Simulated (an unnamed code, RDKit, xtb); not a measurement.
# C6H5FOS: which of the isomers drawn lies lowest?, part 2 of 2

Which of a sample of isomers of C6H5FOS is the most stable in the gas at 298.15 K, and what are its properties? The sample is small against all isomers, and the most stable one of this formula need not be in it.

xtb, the unnamed code and PySCF; isolated molecules.

### Step 8. Thermal terms of the finalists

As xtb prints them, at 298.15 K, with its own treatment of low modes:

| label | SMILES | spin | lowest mode (cm⁻¹) | zero-point (kcal/mol) | G − E (kcal/mol) |
| --- | --- | --- | --- | --- | --- |
| c165a | C#C[C@@H]1SCC(=O)[C@@H]1F | singlet | 51 | 57.5 | 35.9 |
| c234b | C#C[C@@H]1SCC(=O)[C@H]1F | singlet | 39 | 57.3 | 35.6 |
| c217a | C#C[C@@H]1SC=C(O)[C@@H]1F | singlet | 46 | 57.5 | 36.2 |
| c395b | C#C[C@@H]1SC=C(O)[C@H]1F | singlet | 43 | 57.6 | 36.2 |

### Step 9. Last filter: a higher level

Single points at CCSD(T)/def2-SVP + MP2/def2-TZVPP - MP2/def2-SVP on the refined geometries decide the order.

c165a, CCSD(T)/def2-SVP:

The input, input.yaml:

```yaml
crystal:
  periodic: [false, false, false]
  atoms:
    - {symbol: C, position_ang: [-1.218954, 1.812150, -2.841602]}
    - {symbol: C, position_ang: [-0.813371, 1.787255, -1.700588]}
    - {symbol: C, position_ang: [-0.337721, 1.750917, -0.323767]}
    - {symbol: C, position_ang: [-0.627442, -0.820161, 0.306996]}
    - {symbol: C, position_ang: [-1.835361, 0.045337, 0.667637]}
    - {symbol: C, position_ang: [-1.466556, 1.539571, 0.700655]}
    - {symbol: F, position_ang: [-2.562656, 2.317602, 0.472068]}
    - {symbol: O, position_ang: [-2.936758, -0.375310, 0.889544]}
    - {symbol: S, position_ang: [0.792849, 0.307869, 0.026253]}
    - {symbol: H, position_ang: [-1.577273, 1.836851, -3.853876]}
    - {symbol: H, position_ang: [0.241494, 2.657694, -0.092933]}
    - {symbol: H, position_ang: [-0.868685, -1.415551, -0.588599]}
    - {symbol: H, position_ang: [-0.402884, -1.516639, 1.128933]}
    - {symbol: H, position_ang: [-1.065895, 1.762239, 1.707954]}
basis:
  gaussian: {orbitals: def2-SVP}
correlation: {method: ccsd_t, frozen_orbitals: {H: 0, C: 1, O: 1, S: 5, F: 1}}
```

Started as:

```
$ dft run input.yaml --threads 2 --pin off --max-ram 5220MiB --events-out events.jsonl --progress --plain --runs-dir runs
```

The program printed, shortened:

```text
Warning: RAYON_NUM_THREADS=2 ignored (pool sized by the plan → 2); use --threads N
Functional definition: HF
  name "HF"
[...]
1554 factors; integrals over basis functions are off by at most 1.3e-3 eV
[...]
mean field -21807.82241117 eV, -801.4226917375 hartree, gradient 1.2e-6 eV, S^2 0.000000; 0 other end points of the search recorded, 0 dependent functions left out
13 core orbitals not correlated: weight in the atoms' cores, before any rotation towards them, 1.000 or more for the frozen orbitals, at most 0.000 for the correlated occupied ones
reference -21807.82241117 eV, -801.4226917375 hartree; 24, 24 occupied and 118, 118 virtual orbitals, 1554 factors
second order -34.55255093 eV of doubles, -0.00000000 eV of singles
cycle   1  -34.74702706 eV  change   -1.9e-1 eV  update   1.5e-1
[...]
cycle  10  -35.97602894 eV  change   -3.9e-6 eV  update   5.0e-5
perturbative correction -1.31444272 eV, -0.0483048790 hartree
Total energy: -21845.11288283 eV, -802.7930912945 hartree
```

Wall time 2.3 min (2 threads of Intel Xeon at 2.50GHz (Skylake/Cascade Lake), shared host); peak memory 1.6 GiB.

### Step 10. c165a at MP2/def2-TZVPP

Changes to input.yaml since step 9:

```diff
@@ -1 +1,3 @@
+basis:
+  gaussian: {orbitals: def2-TZVPP}
 crystal:
@@ -17,4 +19,2 @@
     - {symbol: H, position_ang: [-1.065895, 1.762239, 1.707954]}
-basis:
-  gaussian: {orbitals: def2-SVP}
-correlation: {method: ccsd_t, frozen_orbitals: {H: 0, C: 1, O: 1, S: 5, F: 1}}
+correlation: {method: mp2, frozen_orbitals: {H: 0, C: 1, O: 1, S: 5, F: 1}}
```

Started as:

```
$ dft run input.yaml --threads 2 --pin off --max-ram 5220MiB --events-out events.jsonl --progress --plain --runs-dir runs
```

The program printed:

```text
Warning: RAYON_NUM_THREADS=2 ignored (pool sized by the plan → 2); use --threads N
[... 2 set-up lines as earlier in the session ...]
  exchange = exact_x
  correlation = 0
2220 factors; integrals over basis functions are off by at most 9.4e-4 eV
mean field evaluation 1: about -21817.9148 eV, gradient 4.9e1 eV
mean field evaluation 2: about -21818.4775 eV, gradient 4.9e1 eV
mean field evaluation 4: about -21824.3154 eV, gradient 7.5e0 eV
mean field evaluation 8: about -21824.4993 eV, gradient 7.3e-1 eV
mean field evaluation 16: about -21824.5028 eV, gradient 2.3e-6 eV
mean field -21824.50275170 eV, -802.0356829457 hartree, gradient 2.3e-6 eV, S^2 0.000000; 0 other end points of the search recorded, 0 dependent functions left out
13 core orbitals not correlated: weight in the atoms' cores, before any rotation towards them, 1.000 or more for the frozen orbitals, at most 0.000 for the correlated occupied ones
reference -21824.50275170 eV, -802.0356829457 hartree; 24, 24 occupied and 323, 323 virtual orbitals, 2220 factors
second order -43.23577665 eV of doubles, -0.00000000 eV of singles
Total energy: -21867.73852835 eV, -803.6245684312 hartree
```

Wall time 53 s (2 threads of Intel Xeon at 2.50GHz (Skylake/Cascade Lake), shared host); peak memory 1.5 GiB.

### Step 11. c234b at CCSD(T)/def2-SVP

The input, input.yaml:

```yaml
crystal:
  periodic: [false, false, false]
  atoms:
    - {symbol: C, position_ang: [-3.629891, 0.913154, -1.451251]}
    - {symbol: C, position_ang: [-2.568471, 0.490637, -1.050220]}
    - {symbol: C, position_ang: [-1.295481, -0.021115, -0.574121]}
    - {symbol: C, position_ang: [0.211575, -0.967564, 1.421764]}
    - {symbol: C, position_ang: [0.764817, 0.287888, 0.747841]}
    - {symbol: C, position_ang: [-0.322772, 1.037439, -0.037595]}
    - {symbol: F, position_ang: [0.232220, 1.788140, -1.033770]}
    - {symbol: O, position_ang: [1.910837, 0.639782, 0.800925]}
    - {symbol: S, position_ang: [-1.530740, -1.171294, 0.880629]}
    - {symbol: H, position_ang: [-4.569702, 1.291414, -1.807953]}
    - {symbol: H, position_ang: [-0.791586, -0.572236, -1.387901]}
    - {symbol: H, position_ang: [0.844305, -1.827041, 1.146468]}
    - {symbol: H, position_ang: [0.256396, -0.853976, 2.516056]}
    - {symbol: H, position_ang: [-0.862427, 1.701189, 0.664469]}
basis:
  gaussian: {orbitals: def2-SVP}
correlation: {method: ccsd_t, frozen_orbitals: {H: 0, C: 1, O: 1, S: 5, F: 1}}
```

Started as:

```
$ dft run input.yaml --threads 2 --pin off --max-ram 5220MiB --events-out events.jsonl --progress --plain --runs-dir runs
```

The program printed, shortened:

```text
Warning: RAYON_NUM_THREADS=2 ignored (pool sized by the plan → 2); use --threads N
[... 2 set-up lines as earlier in the session ...]
[...]
1553 factors; integrals over basis functions are off by at most 1.2e-3 eV
[...]
mean field -21807.80988846 eV, -801.4222315366 hartree, gradient 2.8e-6 eV, S^2 0.000000; 0 other end points of the search recorded, 0 dependent functions left out
13 core orbitals not correlated: weight in the atoms' cores, before any rotation towards them, 1.000 or more for the frozen orbitals, at most 0.000 for the correlated occupied ones
reference -21807.80988846 eV, -801.4222315366 hartree; 24, 24 occupied and 118, 118 virtual orbitals, 1553 factors
second order -34.50260655 eV of doubles, -0.00000000 eV of singles
cycle   1  -34.72000656 eV  change   -2.2e-1 eV  update   1.5e-1
[...]
cycle  10  -35.94389497 eV  change   -2.5e-5 eV  update   5.5e-5
perturbative correction -1.30734270 eV, -0.0480439582 hartree
Total energy: -21845.06112614 eV, -802.7911892715 hartree
```

It took 2.3 min on 2 threads of Intel Xeon at 2.50GHz (Skylake/Cascade Lake), shared host; peak memory 1.6 GiB.

For c217a, c395b the log finds that unrestricted Hartree-Fock orbitals lie lower, a sign to watch the closed-shell reference there.

### Step 12. The ranking

Energies in kcal/mol from c234b; G adds the thermal terms to the CCSD(T)/def2-SVP + MP2/def2-TZVPP - MP2/def2-SVP energy. The columns left of the relaxed level are at the tight-binding geometries.

| label | SMILES | spin | GFN2-xTB | HF/STO-3G | r2SCAN-D4/def2-SVP | B3LYP/def2-SVP | HF/def2-SVP | MP2/def2-SVP | CCSD(T)/def2-SVP + MP2/def2-TZVPP - MP2/def2-SVP | G | share at equilibrium | T1 |
| --- | --- | --- | --- | --- | --- | --- | --- | --- | --- | --- | --- | --- |
| c234b | C#C[C@@H]1SCC(=O)[C@H]1F | singlet | 0.0 | 0.0 | 0.0 | 0.0 | 0.0 | 0.0 | 0.0 | 0.0 | 52.4 % | 0.014 |
| c165a | C#C[C@@H]1SCC(=O)[C@@H]1F | singlet | -0.7 | 0.5 | -1.3 | -0.4 | -0.3 | -1.4 | -0.2 | 0.1 | 47.6 % | 0.014 |
| c395b | C#C[C@@H]1SC=C(O)[C@H]1F | singlet | 0.6 | 14.7 | 9.0 | 9.4 | 12.5 | 10.1 | 7.9 | 8.5 | < 0.1 % | 0.013 |
| c217a | C#C[C@@H]1SC=C(O)[C@@H]1F | singlet | 2.2 | 16.1 | 8.9 | 9.4 | 12.8 | 10.0 | 8.5 | 9.1 | < 0.1 % | 0.013 |

Lowest found: c234b, `C#C[C@@H]1SCC(=O)[C@H]1F`, a singlet. Bond lengths: C1–C2 1.211 Å, C2–C3 1.452 Å, C4–C5 1.529 Å, C3–C6 1.534 Å, C5–C6 1.537 Å, C6–F7 1.365 Å, C5–O8 1.200 Å, C3–S9 1.869 Å, C4–S9 1.836 Å, C1–H10 1.074 Å, C3–H11 1.104 Å, C4–H12 1.102 Å, C4–H13 1.101 Å, C6–H14 1.107 Å. Some angles: C1–C2–C3 179.7°, C2–C3–C6 115.3°, C2–C3–S9 111.2°, C6–C3–S9 103.4°, C4–C5–C6 111.7°, C4–C5–O8 124.5°, C6–C5–O8 123.7°, C5–C4–S9 107.7°, C3–C6–C5 106.9°, C3–C6–F7 112.5°.

```xyz
14

C    -3.6299    0.9132   -1.4513
C    -2.5685    0.4906   -1.0502
C    -1.2955   -0.0211   -0.5741
C     0.2116   -0.9676    1.4218
C     0.7648    0.2879    0.7478
C    -0.3228    1.0374   -0.0376
F     0.2322    1.7881   -1.0338
O     1.9108    0.6398    0.8009
S    -1.5307   -1.1713    0.8806
H    -4.5697    1.2914   -1.8080
H    -0.7916   -0.5722   -1.3879
H     0.8443   -1.8270    1.1465
H     0.2564   -0.8540    2.5161
H    -0.8624    1.7012    0.6645
```

### Step 13. Summary of results

The summary covers parts 1 to 2.

```
                                 quantity                                                                                                               value
                   lowest structure found                                                                                   C#C[C@@H]1SCC(=O)[C@H]1F, singlet
                            next finalist                                                        C#C[C@@H]1SCC(=O)[C@@H]1F, singlet, 0.1 kcal/mol higher in G
share at equilibrium, among the finalists                                                                                                              52.4 %
                                   funnel  9 starts, 8 minima at GFN2-xTB from these starts (9 with those found later), 9 screening runs, 4 relaxed, 4 ranked
```

**Reading.** The lowest structure found is `C#C[C@@H]1SCC(=O)[C@H]1F`. The next finalist is drawn with the same bonds. At 0.1 kcal/mol the two aren't resolved. The thermal terms turn the order: in electronic energy alone `C#C[C@@H]1SCC(=O)[C@@H]1F` is lowest. They come from GFN2-xTB, so the order rests on a rough term. With modes this soft, harmonic terms can't settle so small a difference. GFN2-xTB, HF/STO-3G, r2SCAN-D4/def2-SVP, B3LYP/def2-SVP, HF/def2-SVP and MP2/def2-SVP already put its bonding pattern lowest among the structures in one piece. Lowest found is not proven lowest: the search is finite, and each finalist counts with one conformer. Only 4 drawn patterns were tried, so whole families of isomers are missing, and the result ranks this sample alone.
